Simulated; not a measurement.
# FePt2: one candidate structure, part 2 of 2

Aim: relax FePt2 from this start, cubic Laves (C15) type (Fd-3m, No. 227), and see where it ends.

DFT PBE, scalar-relativistic, plane waves, PAW.

### Step 4. Relaxing cell and atoms

Input file input.yaml:

```yaml
crystal:
  lattice:
    - [0.0, 3.6770144991, 3.6770144991]
    - [3.6770144991, 0.0, 3.6770144991]
    - [3.6770144991, 3.6770144991, 0.0]
  atoms:
    - { symbol: Fe, position: [0.5, 0.5, 0.5], spin: 3.73 }
    - { symbol: Fe, position: [0.75, 0.75, 0.75], spin: 3.73 }
    - { symbol: Pt, position: [0.125, 0.125, 0.125], spin: 0.23 }
    - { symbol: Pt, position: [0.625, 0.125, 0.125], spin: 0.23 }
    - { symbol: Pt, position: [0.125, 0.125, 0.625], spin: 0.23 }
    - { symbol: Pt, position: [0.125, 0.625, 0.125], spin: 0.23 }
basis:
  ecutwfc: 420
kpoints:
  mp_grid: { grid: [10, 10, 10] }
hamiltonian:
  xc: pbe
scf:
  occupations: { method: gaussian, width: 0.1 }
output:
  forces: true
  stress: true
  eigenvalues: true
  populations: true
  write_density: true
  write_potential: true
  elf: true
  volumetric_format: npy
magnetization:
  spin_polarized: true
relax:
  adjacent_minimum: "off"
  f_tol: 0.01
  max_steps: 80
  cell: { stress_tol: 0.05 }
```

On the command line:

```sh
$ dft run input.yaml --threads 1 --pin off --max-ram 2560MiB --backend cpu --events-out ev --progress --plain --runs-dir out
```

The log of the run:

```text
Warning: RAYON_NUM_THREADS=1 ignored (pool sized by the plan → 1); use --threads N
Engine: dft, x86_64-unknown-linux-gnu
Pseudopotentials: kind: paw
Pseudopotential: Fe, paw, valence charge 16, recommended cutoff 420 eV (normal), Fe.paw
Pseudopotential: Pt, paw, valence charge 18, recommended cutoff 420 eV (normal), Pt.paw
Functional definition: PBE
  parameter kappa = 0.804
  parameter beta = 0.06672455060314922
  exchange = pbe_x(kappa = kappa, mu = beta*pi^2/3)
  correlation = pbe_c(beta = beta)
Crystal: 6 atoms, lattice volume = 99.430 Å³
Basis set: ecut = 420 eV, 1917 PW (Γ), exchange–correlation on 72×72×72 points (8 copies of the dense FFT grid, shifted against one another)
Bands: 68, of which v1, the nominal top of the filled ones, is band 52 counted from 1 (51 counted from 0)
Symmetry: 48 space group operations
Space group: Fd-3m (ITA 227), of the structure as read, at distance tolerance 4.6e-5 Å
Magnetic group: BNS 227.128 (UNI 1630), of the structure as read, at distance tolerance 4.6e-5 Å
k-points: 47 of 1000
Non-local potential: Fe, projectors of the file, l = 0: 3, l = 1: 2, l = 2: 3, l = 3: 1
Non-local potential: Pt, projectors of the file, l = 0: 3, l = 1: 2, l = 2: 2, l = 3: 1
PAW form: soft (Blöchl's): semilocal exchange-correlation on the pseudo side does not see the compensation charge
PAW one-centre angular grid: Fe, 590 points (default); XC on 64 Gauss nodes
PAW one-centre angular grid: Pt, 590 points (default); XC on 64 Gauss nodes
Initial density: superposition of atomic densities (chi_scale 0.1, normalization cell)
Starting moments: Σ|m| = 8.38 μB on 6 of 6 sites
Initial wavefunctions: pseudopotential atomic-orbital guess
Functional: x = pbe(κ = 0.804, μ = 0.2195149727645171), c = pbe(β = 0.06672455060314922)
SCF iter   1: F=—  HF=-59051.489242 eV  |F-HF|=—  |Δ(HF+E_count)|=         —  Δρ=3.49e-2 (↑3.43e-2 ↓3.49e-2)  dr2=4.36e0  dr2_m=6.28e-2  M=7.292 μB ∫|m|=7.608 μB  β_m=0.30  ethr=3.10e-3  ⟨swp⟩=5.1  Hψ=20039  notcnv=0  defer=113
Mixer restart at iter 1: flushing history
preconditioner: auto → Kerker (q_TF=auto, 2.749 Å⁻¹)  [metal: Δε(μ)=0.012 eV  Ē_g=8.354 eV  σ=0.100 eV  W_gap=0.07  n_scr=26 (ndim 8)  ℏωp=27.9 eV  f_vac=0.000  D(μ)=8.14/eV (n_scr^D=112)]
spin=Collinear: Kerker preconditioning applied to the charge; magnetization (m = ρ↑ − ρ↓) channel mixes plain (no charge-response kernel on spin).
SCF iter   2: F=—  HF=-59051.401579 eV  |F-HF|=—  |Δ(HF+E_count)|=   8.77e-2  Δρ=2.50e-2 (↑2.45e-2 ↓2.50e-2)  dr2=2.26e0  dr2_m=2.85e-2  M=7.166 μB ∫|m|=7.556 μB  β_m=0.64  ethr=3.10e-3  ⟨swp⟩=2.0  Hψ=8145  notcnv=0  defer=680
SCF iter   3: F=—  HF=-59051.582778 eV  |F-HF|=—  |Δ(HF+E_count)|=   1.81e-1  Δρ=6.41e-3 (↑4.77e-3 ↓6.41e-3)  dr2=7.67e-2  dr2_m=9.88e-3  M=6.859 μB ∫|m|=7.414 μB  β_m=0.82  ethr=2.18e-3  ⟨swp⟩=2.0  Hψ=9814  notcnv=0  defer=707
SCF iter   4: F=—  HF=-59051.577313 eV  |F-HF|=—  |Δ(HF+E_count)|=         —  Δρ=1.50e-3 (↑1.25e-3 ↓1.50e-3)  dr2=4.66e-3  dr2_m=2.08e-4  M=6.847 μB ∫|m|=7.398 μB  β_m=0.82  ethr=7.37e-5  ⟨swp⟩=2.2  Hψ=11318  notcnv=0  defer=716
Mixer restart at iter 4: flushing history
SCF iter   5: F=—  HF=-59051.577381 eV  |F-HF|=—  |Δ(HF+E_count)|=   6.78e-5  Δρ=1.16e-3 (↑5.22e-4 ↓1.16e-3)  dr2=8.25e-4  dr2_m=5.70e-4  M=6.866 μB ∫|m|=7.416 μB  β_m=0.89  ethr=4.48e-6  ⟨swp⟩=2.0  Hψ=10590  notcnv=0  defer=702
SCF iter   6: F=—  HF=-59051.578309 eV  |F-HF|=—  |Δ(HF+E_count)|=   9.29e-4  Δρ=8.83e-4 (↑1.65e-4 ↓8.83e-4)  dr2=1.51e-3  dr2_m=1.59e-4  M=6.874 μB ∫|m|=7.425 μB  β_m=0.95  ethr=7.93e-7  ⟨swp⟩=2.3  Hψ=10520  notcnv=0  defer=701
SCF iter   7: F=—  HF=-59051.578415 eV  |F-HF|=—  |Δ(HF+E_count)|=   1.06e-4  Δρ=9.58e-4 (↑6.88e-4 ↓9.58e-4)  dr2=1.50e-3  dr2_m=4.50e-5  M=6.859 μB ∫|m|=7.410 μB  β_m=0.70  ethr=7.93e-7  ⟨swp⟩=2.0  Hψ=10976  notcnv=0  defer=701
SCF iter   8: F=—  HF=-59051.578273 eV  |F-HF|=—  |Δ(HF+E_count)|=   1.41e-4  Δρ=1.91e-4 (↑9.06e-5 ↓1.91e-4)  dr2=1.74e-5  dr2_m=1.08e-5  M=6.864 μB ∫|m|=7.414 μB  β_m=0.85  ethr=7.93e-7  ⟨swp⟩=2.0  Hψ=10944  notcnv=0  defer=701
SCF iter   9: F=—  HF=-59051.578300 eV  |F-HF|=—  |Δ(HF+E_count)|=   2.69e-5  Δρ=9.99e-5 (↑1.67e-5 ↓9.99e-5)  dr2=3.95e-6  dr2_m=1.91e-6  M=6.861 μB ∫|m|=7.411 μB  β_m=0.92  ethr=1.67e-8  ⟨swp⟩=2.0  Hψ=10916  notcnv=0  defer=701
SCF iter  10: F=—  HF=-59051.578308 eV  |F-HF|=—  |Δ(HF+E_count)|=   7.59e-6  Δρ=3.02e-5 (↑1.04e-5 ↓3.02e-5)  dr2=6.08e-7  dr2_m=2.36e-7  M=6.861 μB ∫|m|=7.410 μB  β_m=0.96  ethr=3.79e-9  ⟨swp⟩=2.0  Hψ=10902  notcnv=0  defer=701
SCF iter  11: F=—  HF=-59051.578308 eV  |F-HF|=—  |Δ(HF+E_count)|=   6.19e-7  Δρ=5.54e-6 (↑4.57e-6 ↓5.54e-6)  dr2=1.09e-7  dr2_m=9.23e-9  M=6.861 μB ∫|m|=7.410 μB  β_m=0.98  ethr=5.85e-10  ⟨swp⟩=2.1  Hψ=10762  notcnv=0  defer=701
SCF iter  12: F=—  HF=-59051.578308 eV  |F-HF|=—  |Δ(HF+E_count)|=   1.65e-8  Δρ=4.04e-6 (↑1.44e-6 ↓4.04e-6)  dr2=3.47e-8  dr2_m=2.03e-9  M=6.861 μB ∫|m|=7.410 μB  β_m=0.99  ethr=1.05e-10  ⟨swp⟩=2.3  Hψ=8801  notcnv=0  defer=701
SCF iter  13: F=-59051.578308 eV  HF=-59051.578308 eV  |F-HF|=1.51e-8  |Δ(HF+E_count)|=  6.77e-10  Δρ=3.06e-6 (↑6.77e-7 ↓3.06e-6)  dr2=1.64e-8  dr2_m=2.05e-9  M=6.861 μB ∫|m|=7.410 μB  ethr=3.34e-11  ⟨swp⟩=10.5  Hψ=39760  notcnv=0
SCF 1 converged in 13 iterations: F = -59051.578308 eV  dr2 = 1.64e-8
relax step   1: F+E_penalty+E_count = -59051.57830839 eV  Δ(F+E_penalty+E_count) = +0.000e0 eV  max|allowed force component| = 2.120e-18 eV/Å  Δτ_max = 0.0000 Å  P = -0.541 GPa  Ω = 99.430 Å³  (13 SCF iters, dr2 threshold 1.00e-7 eV, accepted)
[... 17 lines left out ...]
relax step   2: F+E_penalty+E_count = -59051.57851475 eV  Δ(F+E_penalty+E_count) = -2.064e-4 eV  max|allowed force component| = 1.870e-17 eV/Å  Δτ_max = 0.0000 Å  P = +0.595 GPa  Ω = 98.817 Å³  energy of the carried Pulay correction = +2.962e-4 eV  (8 SCF iters, dr2 threshold 6.00e-7 eV, rejected (line search))
[... 18 lines left out ...]
relax step   3: F+E_penalty+E_count = -59051.57894822 eV  Δ(F+E_penalty+E_count) = -6.398e-4 eV  max|allowed force component| = 2.660e-17 eV/Å  Δτ_max = 0.0000 Å  P = -0.004 GPa  Ω = 99.137 Å³  energy of the carried Pulay correction = +1.412e-4 eV  (13 SCF iters, accepted)
[... 14 lines left out ...]
relax step   4: F+E_penalty+E_count = -59051.57877947 eV  Δ(F+E_penalty+E_count) = +1.687e-4 eV  max|allowed force component| = 2.602e-17 eV/Å  Δτ_max = 0.0000 Å  P = -0.001 GPa  Ω = 99.137 Å³  stress off target by 1.19e-3 GPa  SCF on the basis re-selected at this cell (its energy is not comparable with the rows above)  (9 SCF iters)
basis re-selected at this cell: Δ(F+E_penalty+E_count) = +1.687e-4 eV, ΔP = +0.002 GPa vs the last step (what re-selecting the basis moved, of the pressure what is left beyond the Pulay correction that the steps carried, after the strain that the cell walked since its last selection, with what the two solves' SCF thresholds leave and, on support functions, any second-order correction that the steps lacked; it is no measure of the basis error at this ecutwfc). This SCF's stress stands 1.19e-3 GPa from its target on what of the cell is left free (relax.cell.stress_tol is 5.00e-2 GPa) and its largest allowed force component is 2.60e-17 eV/Å (relax.f_tol is 1.00e-2 eV/Å): within both
SCF converged after 9 iterations
Magnetization: 6.8544 μB (55.4272 up, 48.5728 down)
Absolute magnetization: 7.4056 μB (∫|ρ↑−ρ↓|, with the PAW one-centre terms)
Spin contamination: 0.5135 ħ² per cell (⟨S²⟩ above its minimum at these occupations)
Per-site moments (μB) at R_I (Å): [(3.3173663515802505, 1.2564034347417325), (3.317366351580254, 1.2564034347417323), (0.11878909192584768, 1.071464449274347), (0.11878909192584783, 1.071464449274347), (0.11878909192584837, 1.071464449274347), (0.11878909192584836, 1.071464449274347)]
Free energy (F): -59051.578779 eV
Harris-Foulkes:  -59051.578779 eV  (|F-HF|=7.28e-11)
Internal energy: -59051.536859 eV  (E = F + TS)
E sigma→0 (E₀):  -59051.557819 eV
Entropy (-TS):   -0.041920 eV (-6.987 meV/atom)
Fermi energy:    18.224182 eV
--- Per-component energies (eV) ---
  E_band       = -1342.878640
  E_kinetic    = 3233.495923
  E_local      = -11830.184928  (includes V_loc(G=0)·N_el)
  E_nonlocal   = 1254.355822
  E_hartree    = 4636.251229
  E_xc         = -1276.092643
  E_vxc        = -1505.582845  (∫ρ·V_xc dr)
  E_paw        = -40558.260876  (= ΣΔE_a)
  E_vpaw       = -1767.467767  (= ΣTr[D̂ρ^β])
  E_aug_tail   = 0.002617  (compensation charges beyond the density's cutoff)
  E_ewald      = -14511.104003
  E_smearing   = -0.041920  (= −TS)
  E_closure    = -0.000000  (closes the sum)
  Σ components = -59051.578779   (vs F -59051.578779, Δ=0.00e0)
--- Forces (eV/Å), atoms counted from 1 ---
  atom   1  Fe    -0.00000000     0.00000000     0.00000000
  atom   2  Fe     0.00000000    -0.00000000    -0.00000000
  atom   3  Pt     0.00000000    -0.00000000     0.00000000
  atom   4  Pt     0.00000000    -0.00000000     0.00000000
  atom   5  Pt     0.00000000     0.00000000     0.00000000
  atom   6  Pt     0.00000000    -0.00000000     0.00000000
  max |Σ_I F_I| component: 3.47e-18 eV/Å
--- Stress (GPa, compression-positive) ---
       -0.001194       0.000000       0.000000
        0.000000      -0.001194       0.000000
        0.000000       0.000000      -0.001194
  P = ⅓ Tr σ = -0.0012 GPa (-0.012 kbar)
--- Band table (eV; the first three rows and the last of 94) ---
  k-point 0 ↑: bands = ["-80.3673", "-80.3104", "-80.3104", "-80.3104", "-71.1232", "-71.1216", "-37.1655", "-37.1655", "-37.1655", "-37.1580", "-37.1580", "-37.1580", "-35.3009", "-34.7874", "-34.7874", "-34.7874", "-34.5719", "-34.5719", "-34.3621", "-34.3621", "-34.3621", "-34.3020", "-34.3020", "-34.3020", "8.4691", "10.7864", "11.6635", "11.6635", "11.6635", "12.9381", "12.9381", "13.1115", "13.1115", "13.1115", "14.6989", "14.6989", "15.1347", "15.1347", "15.1347", "15.1350", "15.1350", "15.1350", "15.2584", "15.2584", "16.7661", "16.7661", "16.7661", "17.0301", "17.0301", "17.0301", "17.2752", "17.2752", "18.8977", "19.3939", "19.3939", "19.3939", "19.9242", "19.9242", "19.9242", "22.7105", "22.8955", "23.6869", "23.6869", "24.2889", "24.2889", "24.2889", "26.7103", "26.7103"]
[... 3 lines left out ...]
--- Relaxed structure (3 steps of the walk, 2 accepted, 1 SCFs on fresh bases) ---
  F+E_penalty+E_count = -59051.57877947 eV   max|allowed force component| = 2.602e-17 eV/Å   (the final SCF, on the basis selected at the relaxed cell)
  cell:  # Å, volume = 99.1371 Å³
    - [1.273843008223896e-35, 3.673404983671275, 3.673404983671275]
    - [3.673404983671275, -2.0381488131582358e-34, 3.673404983671275]
    - [3.673404983671275, 3.673404983671275, -1.4012273090462871e-34]
  atoms:
    - { symbol: Fe, position: [0.49999999999999994, 0.49999999999999994, 0.49999999999999994] }
    - { symbol: Fe, position: [0.7499999999999999, 0.7499999999999999, 0.7499999999999999] }
    - { symbol: Pt, position: [0.12499999999999999, 0.12499999999999999, 0.12499999999999999] }
    - { symbol: Pt, position: [0.6249999999999999, 0.125, 0.125] }
    - { symbol: Pt, position: [0.12499999999999999, 0.12499999999999999, 0.6249999999999999] }
    - { symbol: Pt, position: [0.125, 0.6249999999999999, 0.125] }
--- Löwdin populations: 6 sites ---
  site symbol       q [e]    m [muB]
     0     Fe     15.3713     3.2593
     1     Fe     15.3713     3.2593
     2     Pt     18.0645     0.1404
     3     Pt     18.0645     0.1404
     4     Pt     18.0645     0.1404
     5     Pt     18.0645     0.1404
  spilling = 0.009610 (of n_electrons = 104.000000)
```

It took 3 min on 1 thread of Intel Xeon Platinum 8488C (Sapphire Rapids), shared host; peak memory 0.77 GiB.

Relaxation path:

```
step  energy from step 1 (eV/cell)  largest force component (eV/Å)  pressure (GPa)  volume (Å³)
   1                        0.0000                          0.0000           -0.54        99.43
   2                       -0.0002                          0.0000            0.59        98.82
   3                       -0.0006                          0.0000            0.00        99.14
   4                       -0.0005                          0.0000            0.00        99.14
```

Step 1 is the start. Step 4 repeats the geometry before it on a plane-wave basis chosen anew for that cell, so its energy need not be comparable with the rows above. Step 2 was tried and not accepted.

Lengths and angles in the start's conventional setting:

|  | before | after | change |
| --- | --- | --- | --- |
| a (Å) | 7.354 | 7.347 | -0.1 % |
| b (Å) | 7.354 | 7.347 | -0.1 % |
| c (Å) | 7.354 | 7.347 | -0.1 % |
| volume (Å³/atom) | 16.57 | 16.52 | -0.3 % |
| shortest distance (Å) | 2.600 | 2.597 | -0.1 % |
| space group (0.01 Å) | Fd-3m | Fd-3m | same |

Forces and stress were held to the start's 48 operations: a distortion of lower symmetry was not tested.

By site:

| atom | moment in the atom's sphere (μB) | Löwdin electrons |
| --- | --- | --- |
| Fe1 | 3.32 | 15.37 |
| Fe2 | 3.32 | 15.37 |
| Pt3 | 0.12 | 18.06 |
| Pt4 | 0.12 | 18.06 |
| Pt5 | 0.12 | 18.06 |
| Pt6 | 0.12 | 18.06 |

The Löwdin counts miss 1.00 of the 104 electrons, which the atomic orbitals do not span, so they are no charges.

The maps below are laid out on this run's own conventional cell (a, b, c = 7.347, 7.347, 7.347 Å).

Density in a lattice plane of the grid's cell (edges 7.35 and 7.35 Å, at 0.125 of the third edge), which holds Pt.

Ten even steps from '0' (0.11 e/Å³) to '9' (10.70 e/Å³):
```
000000000000000000014541
000000000000000000048983
000000000000000000038984
000000000000000000014541
000000000000000000000000
000000000000014541000000
000000000000048983000000
000000000000038984000000
000000000000014541000000
000000000000000000000000
000000014541000000000000
000000048983000000000000
000000038984000000000000
000000014541000000000000
000000000000000000000000
014541000000000000000000
048983000000000000000000
038984000000000000000000
014541000000000000000000
000000000000000000000000
```
Columns run along the first of these edges and rows up along the second, over one cell in 24 and 20 even steps from the bottom left corner. Atoms in the plane (fractional): Pt at (0.12, 0.12), Pt at (0.62, 0.62), Pt at (0.37, 0.37), Pt at (0.87, 0.87).

ELF in the same plane.

Values, 12 rows by 12 columns:
```
0.32 0.26 0.25 0.21 0.20 0.15 0.12 0.15 0.25 0.37 0.67 0.67
0.37 0.25 0.15 0.12 0.15 0.20 0.21 0.25 0.26 0.32 0.67 0.67
0.28 0.21 0.12 0.16 0.12 0.21 0.28 0.37 0.32 0.32 0.32 0.37
0.21 0.20 0.15 0.12 0.15 0.25 0.37 0.67 0.67 0.32 0.26 0.25
0.12 0.15 0.20 0.21 0.25 0.26 0.32 0.67 0.67 0.37 0.25 0.15
0.16 0.12 0.21 0.28 0.37 0.32 0.32 0.32 0.37 0.28 0.21 0.12
0.12 0.15 0.25 0.37 0.67 0.67 0.32 0.26 0.25 0.21 0.20 0.15
0.21 0.25 0.26 0.32 0.67 0.67 0.37 0.25 0.15 0.12 0.15 0.20
0.28 0.37 0.32 0.32 0.32 0.37 0.28 0.21 0.12 0.16 0.12 0.21
0.37 0.67 0.67 0.32 0.26 0.25 0.21 0.20 0.15 0.12 0.15 0.25
0.32 0.67 0.67 0.37 0.25 0.15 0.12 0.15 0.20 0.21 0.25 0.26
0.32 0.32 0.37 0.28 0.21 0.12 0.16 0.12 0.21 0.28 0.37 0.32
```
Columns run along the first of these edges and rows up along the second, over one cell in 12 and 12 even steps from the bottom left corner. Atoms in the plane (fractional): Pt at (0.12, 0.12), Pt at (0.62, 0.62), Pt at (0.37, 0.37), Pt at (0.87, 0.87).

Both are smooth fields of the valence electrons: close to the nuclei they are not physical.

Spin density (up less down) in a lattice plane of the grid's cell (edges 7.35 and 7.35 Å, at 0.125 of the third edge), which holds Pt.

Ten even steps from ' ' (-0.01 e/Å³) to '@' (0.18 e/Å³):
```
                    ::==**==::        ::--::::..
                      ..::..          ::----::..
          ..::..                      ..::----::
        ::==**==::                    ..::::--::
      ..--**@@**--..                            
        ::==**==::        ::--::::..            
          ..::..          ::----::..            
::..                      ..::----::          ..
**==::                    ..::::--::        ::==
@@**--..                                  ..--##
**==::        ::--::::..                    ::==
::..          ::----::..                      ..
              ..::----::          ..::..        
              ..::::--::        ::==**==::      
                              ..--**@@**--..    
  ::--::::..                    ::==**==::      
  ::----::..                      ..::..        
  ..::----::          ..::..                    
  ..::::--::        ::==**==::                  
                  ..--##@@**--..                
```
Columns run along the first of these edges and rows up along the second, over one cell in 24 and 20 even steps from the bottom left corner. Atoms in the plane (fractional): Pt at (0.12, 0.12), Pt at (0.62, 0.62), Pt at (0.37, 0.37), Pt at (0.87, 0.87).

### Step 5. Results

This closing draws on all 2 parts. Changes of volume or cell count from the first structure of part 1.

Formation energies count from the elements, computed with the same settings in runs not shown here.

```
                          quantity                                                                      value
               cell (conventional)  a = 7.347 Å, b = 7.347 Å, c = 7.347 Å, α = 90.00°, β = 90.00°, γ = 90.00°
                       space group                                                            Fd-3m (No. 227)
                            volume                                                              16.52 Å³/atom
                   gap on the mesh                                                               none (metal)
formation energy from the elements                                                             +0.247 eV/atom
                    largest moment                                                                    3.32 μB
```

The space group stayed Fd-3m, and from the first guess the volume went from 13.89 to 16.52 Å³/atom. The formation energy of +0.25 eV/atom is positive, so the elements lie lower than this structure; another structure of the compound can lie lower. The runs treat Pt without spin-orbit coupling.
